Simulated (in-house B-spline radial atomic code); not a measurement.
# Fm²⁸⁺: excited configurations in jj coupling

How much energy does it take to promote electrons of Fm²⁸⁺ to other shells? Each configuration is solved by itself and compared with the reference.

Program: in-house B-spline radial atomic code version 1. Level of theory: Dirac-Hartree-Fock, average of configuration, Fermi nucleus, basis-set limit. These are calculated values, not measurements, unless marked.

## 1. The system

| Item | Value |
| --- | --- |
| element | fermium (Z = 100) |
| charge | +28 |
| electrons | 72 |
| configuration | 1s2 2s2 2p6 3s2 3p6 3d10 4s2 4p6 4d10 4f14 5s2 5p6 5d-4 |
| Hamiltonian | Dirac-Coulomb |
| nucleus | Fermi, rms radius 5.885 fm |

In configurations, a minus sign after the shell means j = l − 1/2 and a plus sign j = l + 1/2; the count of electrons follows.

The run's settings:

```ini
Z = 100
electrons = 72.0
configuration = 1s2 2s2 2p6 3s2 3p6 3d10 4s2 4p6 4d10 4f14 5s2 5p6 5d-4
hamiltonian = dirac
method = hf
spin_polarised = False
nucleus = fermi
rms_radius = 5.885171946257791
mass_number = 257
atomic_mass = 257.095105419
speed_of_light = 137.035999084
```

From the earlier run of the reference: total energy -34550.444780 hartree. Levels, eight at most:

```csv
orbital,occupation,energy (eV),<r> (bohr)
4d3/2,4,-1847.61,0.3044
4d5/2,6,-1774.64,0.3156
4f5/2,6,-1366.03,0.2966
4f7/2,8,-1345.49,0.3014
5s1/2,2,-1174.28,0.5465
5p1/2,2,-1090.53,0.5578
5p3/2,4,-965.02,0.6163
5d3/2,4,-838.18,0.6430
```

## 2. Configuration 1s2 2s2 2p6 3s2 3p6 3d10 4s2 4p6 4d10 4f14 5s2 5p6 5d+3 8f+1

Settings: those of step 1 with these lines changed.

```diff
@@ -2,3 +2,3 @@
 electrons = 72.0
-configuration = 1s2 2s2 2p6 3s2 3p6 3d10 4s2 4p6 4d10 4f14 5s2 5p6 5d-4
+configuration = 1s2 2s2 2p6 3s2 3p6 3d10 4s2 4p6 4d10 4f14 5s2 5p6 5d+3 8f+1
 hamiltonian = dirac
```

Results of the run (chosen fields of its result record, rounded):

```text
{
  "status": "converged",
  "iterations": 9,
  "energy [hartree]": {"total": -34525.4591569, "kinetic": 44492.2278094, "nuclear": -89014.8685045, "coulomb": 10507.5527022, "exact_exchange": -510.371164004},
  "breit [hartree]": {"gaunt": 57.03146, "retardation": -5.935626, "frequency_dependence": -1.511044},
  "qed [hartree]": {"self_energy": 49.22996, "uehling": -14.08408, "wichmann_kroll": 0.8180213},
  "recoil [hartree]": 0.04017222,
  "total_with_corrections [hartree]": -34439.8702897,
  "orbitals [hartree, bohr; first row names the columns]": [
    ["name", "occ", "eps", "<r>"],
    ["1s1/2", 2.0, -5286.3433, 0.012005],
    ["2s1/2", 2.0, -1051.7953, 0.049459],
    ["2p1/2", 2.0, -1017.4379, 0.039562],
    ["2p3/2", 4.0, -802.39585, 0.050905],
    ["3s1/2", 2.0, -297.64171, 0.12919],
    ["3p1/2", 2.0, -281.93527, 0.1208],
    ["3p3/2", 4.0, -230.7691, 0.14094],
    ["3d3/2", 4.0, -206.53954, 0.12112],
    ["3d5/2", 6.0, -196.81134, 0.12689],
    ["4s1/2", 2.0, -102.02944, 0.27773],
    ["4p1/2", 2.0, -94.674936, 0.27475],
    ["4p3/2", 4.0, -80.493274, 0.3111],
    ["4d3/2", 4.0, -68.909165, 0.30474],
    ["4d5/2", 6.0, -66.418968, 0.31508],
    ["4f5/2", 6.0, -51.297876, 0.29589],
    ["4f7/2", 8.0, -50.615216, 0.3009],
    ["5s1/2", 2.0, -44.075322, 0.54427],
    ["5p1/2", 2.0, -40.571298, 0.55383],
    ["5p3/2", 4.0, -36.511698, 0.61282],
    ["5d5/2", 3.0, -30.912519, 0.65432],
    ["8f7/2", 1.0, -7.9657322, 2.5357]
  ],
  "sum_r [bohr^k]": {"-1": 890.4443, "1": 21.50273, "2": 15.40122},
  "energy_minus_base [hartree]": 24.9856232,
  "energy_minus_base_with_corrections [hartree]": 24.9367255
}
```

It took 1.1 s on 1 thread, shared host.

energy_minus_base is the energy less that of the reference run.

## 3. 1s2 2s2 2p6 3s2 3p6 3d10 4s2 4p6 4d-3 4d+6 4f14 5s2 5p6 5d-1 5d+3 9d-1

Settings: those of step 2 with these lines changed.

```diff
@@ -2,3 +2,3 @@
 electrons = 72.0
-configuration = 1s2 2s2 2p6 3s2 3p6 3d10 4s2 4p6 4d10 4f14 5s2 5p6 5d+3 8f+1
+configuration = 1s2 2s2 2p6 3s2 3p6 3d10 4s2 4p6 4d-3 4d+6 4f14 5s2 5p6 5d-1 5d+3 9d-1
 hamiltonian = dirac
```

Results of the run:

```text
{
  "status": "converged",
  "iterations": 12,
  "energy [hartree]": {"total": -34487.4989839, "kinetic": 44453.0987386, "nuclear": -88868.1082508, "coulomb": 10432.5784197, "exact_exchange": -505.067891443},
  "breit [hartree]": {"gaunt": 56.95718, "retardation": -5.927756, "frequency_dependence": -1.512394},
  "qed [hartree]": {"self_energy": 49.23895, "uehling": -14.08611, "wichmann_kroll": 0.8181387},
  "recoil [hartree]": 0.0401952,
  "total_with_corrections [hartree]": -34401.9707887,
  "orbitals [hartree, bohr; first row names the columns]": [
    ["name", "occ", "eps", "<r>"],
    ["1s1/2", 2.0, -5287.8418, 0.012005],
    ["2s1/2", 2.0, -1053.2632, 0.049456],
    ["2p1/2", 2.0, -1018.8942, 0.039558],
    ["2p3/2", 4.0, -803.87318, 0.050901],
    ["3s1/2", 2.0, -298.91991, 0.12915],
    ["3p1/2", 2.0, -283.21889, 0.12076],
    ["3p3/2", 4.0, -232.02957, 0.14088],
    ["3d3/2", 4.0, -207.786, 0.12119],
    ["3d5/2", 6.0, -198.10924, 0.12682],
    ["4s1/2", 2.0, -102.94451, 0.27713],
    ["4p1/2", 2.0, -95.432193, 0.27403],
    ["4p3/2", 4.0, -81.359321, 0.31014],
    ["4d3/2", 3.0, -69.834088, 0.30314],
    ["4d5/2", 6.0, -67.313562, 0.31368],
    ["4f5/2", 6.0, -52.122956, 0.29395],
    ["4f7/2", 8.0, -51.562243, 0.29886],
    ["5s1/2", 2.0, -44.556083, 0.54145],
    ["5p1/2", 2.0, -41.109497, 0.55102],
    ["5p3/2", 4.0, -36.898752, 0.60903],
    ["5d3/2", 1.0, -31.903332, 0.63546],
    ["5d5/2", 3.0, -31.248532, 0.64939],
    ["9d3/2", 1.0, -6.9169883, 3.0782]
  ],
  "sum_r [bohr^k]": {"-1": 888.9767, "1": 22.28649, "2": 19.01249},
  "energy_minus_base [hartree]": 62.9457961,
  "energy_minus_base_with_corrections [hartree]": 62.8362265
}
```

Wall time 2.4 s (1 thread, shared host).

## 4. 1s2 2s2 2p6 3s2 3p6 3d10 4s2 4p6 4d10 4f-6 4f+7 5s2 5p6 5d-1 5d+3 9s1

Settings: those of step 3 with these lines changed.

```diff
@@ -2,3 +2,3 @@
 electrons = 72.0
-configuration = 1s2 2s2 2p6 3s2 3p6 3d10 4s2 4p6 4d-3 4d+6 4f14 5s2 5p6 5d-1 5d+3 9d-1
+configuration = 1s2 2s2 2p6 3s2 3p6 3d10 4s2 4p6 4d10 4f-6 4f+7 5s2 5p6 5d-1 5d+3 9s1
 hamiltonian = dirac
```

Results of the run:

```text
{
  "status": "converged",
  "iterations": 9,
  "energy [hartree]": {"total": -34506.9657894, "kinetic": 44480.3901357, "nuclear": -88920.0879048, "coulomb": 10438.9596433, "exact_exchange": -506.227663696},
  "breit [hartree]": {"gaunt": 57.06213, "retardation": -5.939809, "frequency_dependence": -1.511568},
  "qed [hartree]": {"self_energy": 49.24058, "uehling": -14.08679, "wichmann_kroll": 0.8181734},
  "recoil [hartree]": 0.04019514,
  "total_with_corrections [hartree]": -34421.3428746,
  "orbitals [hartree, bohr; first row names the columns]": [
    ["name", "occ", "eps", "<r>"],
    ["1s1/2", 2.0, -5287.3293, 0.012005],
    ["2s1/2", 2.0, -1052.8884, 0.049462],
    ["2p1/2", 2.0, -1018.5128, 0.039565],
    ["2p3/2", 4.0, -803.48733, 0.05091],
    ["3s1/2", 2.0, -298.86929, 0.12918],
    ["3p1/2", 2.0, -283.17597, 0.1208],
    ["3p3/2", 4.0, -231.96605, 0.14091],
    ["3d3/2", 4.0, -207.79671, 0.12111],
    ["3d5/2", 6.0, -197.97913, 0.12684],
    ["4s1/2", 2.0, -102.98918, 0.27709],
    ["4p1/2", 2.0, -95.677964, 0.274],
    ["4p3/2", 4.0, -81.33061, 0.3101],
    ["4d3/2", 4.0, -69.847954, 0.30334],
    ["4d5/2", 6.0, -67.195573, 0.31373],
    ["4f5/2", 6.0, -52.278298, 0.29374],
    ["4f7/2", 7.0, -51.531616, 0.29868],
    ["5s1/2", 2.0, -44.522848, 0.54135],
    ["5p1/2", 2.0, -41.090008, 0.55078],
    ["5p3/2", 4.0, -36.856932, 0.60907],
    ["5d3/2", 1.0, -31.941866, 0.63293],
    ["5d5/2", 3.0, -31.200413, 0.64956],
    ["9s1/2", 1.0, -7.9976023, 2.7317]
  ],
  "sum_r [bohr^k]": {"-1": 889.4965, "1": 21.94008, "2": 16.71792},
  "energy_minus_base [hartree]": 43.4789906,
  "energy_minus_base_with_corrections [hartree]": 43.4641405
}
```

Run time: 1.2 s. Hardware: 1 thread, shared host.

## 5. Configuration 1s2 2s2 2p6 3s2 3p6 3d10 4s2 4p6 4d10 4f-5 4f+8 5s2 5p6 5d-2 5d+2 6s1

Settings: those of step 4 with these lines changed.

```diff
@@ -2,3 +2,3 @@
 electrons = 72.0
-configuration = 1s2 2s2 2p6 3s2 3p6 3d10 4s2 4p6 4d10 4f-6 4f+7 5s2 5p6 5d-1 5d+3 9s1
+configuration = 1s2 2s2 2p6 3s2 3p6 3d10 4s2 4p6 4d10 4f-5 4f+8 5s2 5p6 5d-2 5d+2 6s1
 hamiltonian = dirac
```

Results of the run:

```text
{
  "status": "converged",
  "iterations": 9,
  "energy [hartree]": {"total": -34522.7827557, "kinetic": 44501.5312394, "nuclear": -89007.9575302, "coulomb": 10490.1670685, "exact_exchange": -506.523533431},
  "breit [hartree]": {"gaunt": 57.07373, "retardation": -5.942207, "frequency_dependence": -1.510784},
  "qed [hartree]": {"self_energy": 49.26131, "uehling": -14.09282, "wichmann_kroll": 0.8184971},
  "recoil [hartree]": 0.04020637,
  "total_with_corrections [hartree]": -34437.1348314,
  "orbitals [hartree, bohr; first row names the columns]": [
    ["name", "occ", "eps", "<r>"],
    ["1s1/2", 2.0, -5286.5183, 0.012005],
    ["2s1/2", 2.0, -1052.1258, 0.049463],
    ["2p1/2", 2.0, -1017.7505, 0.039566],
    ["2p3/2", 4.0, -802.71038, 0.050911],
    ["3s1/2", 2.0, -298.13869, 0.12918],
    ["3p1/2", 2.0, -282.39331, 0.12079],
    ["3p3/2", 4.0, -231.25806, 0.14092],
    ["3d3/2", 4.0, -206.98062, 0.12105],
    ["3d5/2", 6.0, -197.29603, 0.12689],
    ["4s1/2", 2.0, -102.27513, 0.27709],
    ["4p1/2", 2.0, -94.888401, 0.27402],
    ["4p3/2", 4.0, -80.642188, 0.31017],
    ["4d3/2", 4.0, -69.012498, 0.30354],
    ["4d5/2", 6.0, -66.549793, 0.31377],
    ["4f5/2", 5.0, -51.515267, 0.29403],
    ["4f7/2", 8.0, -50.840258, 0.29874],
    ["5s1/2", 2.0, -43.891426, 0.54189],
    ["5p1/2", 2.0, -40.543495, 0.55218],
    ["5p3/2", 4.0, -36.175928, 0.61083],
    ["5d3/2", 2.0, -31.320936, 0.63535],
    ["5d5/2", 2.0, -30.58359, 0.65198],
    ["6s1/2", 1.0, -23.787887, 0.93324]
  ],
  "sum_r [bohr^k]": {"-1": 890.3754, "1": 20.154, "2": 9.405557},
  "energy_minus_base [hartree]": 27.6620243,
  "energy_minus_base_with_corrections [hartree]": 27.6721838
}
```

Wall time 1.1 s (1 thread, shared host).

Radial density 4πr²n(r) and radial functions P(r) = rR(r):

```
r (bohr)      4πr²n   4f7/2    5d5/2    6s1/2
 0.00128      48.61  0.0000   0.0001   0.1507
 0.00194      75.63  0.0000   0.0002   0.1830
 0.00293      109.4  0.0000   0.0006   0.2100
 0.00442      143.0  0.0000   0.0018   0.2195
 0.00668      162.7  0.0001   0.0057   0.1906
  0.0101      156.8  0.0006   0.0169   0.0982
  0.0153      141.6  0.0026   0.0478  -0.0688
  0.0231      160.4  0.0109   0.1232  -0.2575
  0.0348      196.7  0.0423   0.2769  -0.3127
  0.0526      173.2  0.1466   0.5091  -0.0499
  0.0795      171.9  0.4292   0.6486   0.3846
   0.120      185.9  0.9939   0.3094   0.2848
   0.182      122.5  1.6963  -0.5668  -0.4830
   0.274      138.7  1.9095  -0.8207  -0.3033
   0.415      62.46  1.2564   0.4662   0.8153
   0.627      31.67  0.3995   1.4988  -0.0636
   0.947      6.532  0.0448   0.7993  -1.3305
    1.43     0.3132  0.0011   0.0987  -0.5153
    2.16  0.0007005  0.0000   0.0017  -0.0263
    3.27  5.692e-09  0.0000   0.0000  -0.0001
```

On the record's full grid the radial density has clear maxima near r = 0.0082, 0.035, 0.098, 0.27 bohr.

X-ray form factor of the spherical density:

```csv
sinθ/λ (1/Å),f (electrons)
0,72.000
0.1,71.314
0.2,69.341
0.3,66.312
0.4,62.547
0.6,54.127
0.8,46.120
1,39.379
1.4,29.497
1.8,22.790
2.5,15.957
4,10.253
6,5.883
```

## 6. Energies above the reference

| net move | configuration | energy above the reference (eV) | with Breit, QED, recoil (eV) | largest <r> (bohr) |
| --- | --- | --- | --- | --- |
| 4×5d3/2 → 3×5d5/2, 8f7/2 | 1s2 2s2 2p6 3s2 3p6 3d10 4s2 4p6 4d10 4f14 5s2 5p6 5d+3 8f+1 | 679.89 | 678.56 | 2.54 |
| 4f5/2, 2×5d3/2 → 2×5d5/2, 6s | 1s2 2s2 2p6 3s2 3p6 3d10 4s2 4p6 4d10 4f-5 4f+8 5s2 5p6 5d-2 5d+2 6s1 | 752.72 | 753.00 | 0.933 |
| 4f7/2, 3×5d3/2 → 3×5d5/2, 9s | 1s2 2s2 2p6 3s2 3p6 3d10 4s2 4p6 4d10 4f-6 4f+7 5s2 5p6 5d-1 5d+3 9s1 | 1183.12 | 1182.72 | 2.73 |
| 4d3/2, 3×5d3/2 → 3×5d5/2, 9d3/2 | 1s2 2s2 2p6 3s2 3p6 3d10 4s2 4p6 4d-3 4d+6 4f14 5s2 5p6 5d-1 5d+3 9d-1 | 1712.84 | 1709.86 | 3.08 |

At the bottom stands 4×5d3/2 → 3×5d5/2, 8f7/2 (679.89 eV), at the top 4d3/2, 3×5d3/2 → 3×5d5/2, 9d3/2 (1712.84 eV). 2 of them lie more than 2 % above the ionisation threshold that Koopmans' theorem gives (838.18 eV), where such states can decay by emitting an electron. Two partly filled shells share a symmetry and can mix in the average, which may lower the energy, for: 4d3/2, 3×5d3/2 → 3×5d5/2, 9d3/2. These are averages over configurations, without correlation, not spectroscopic levels.
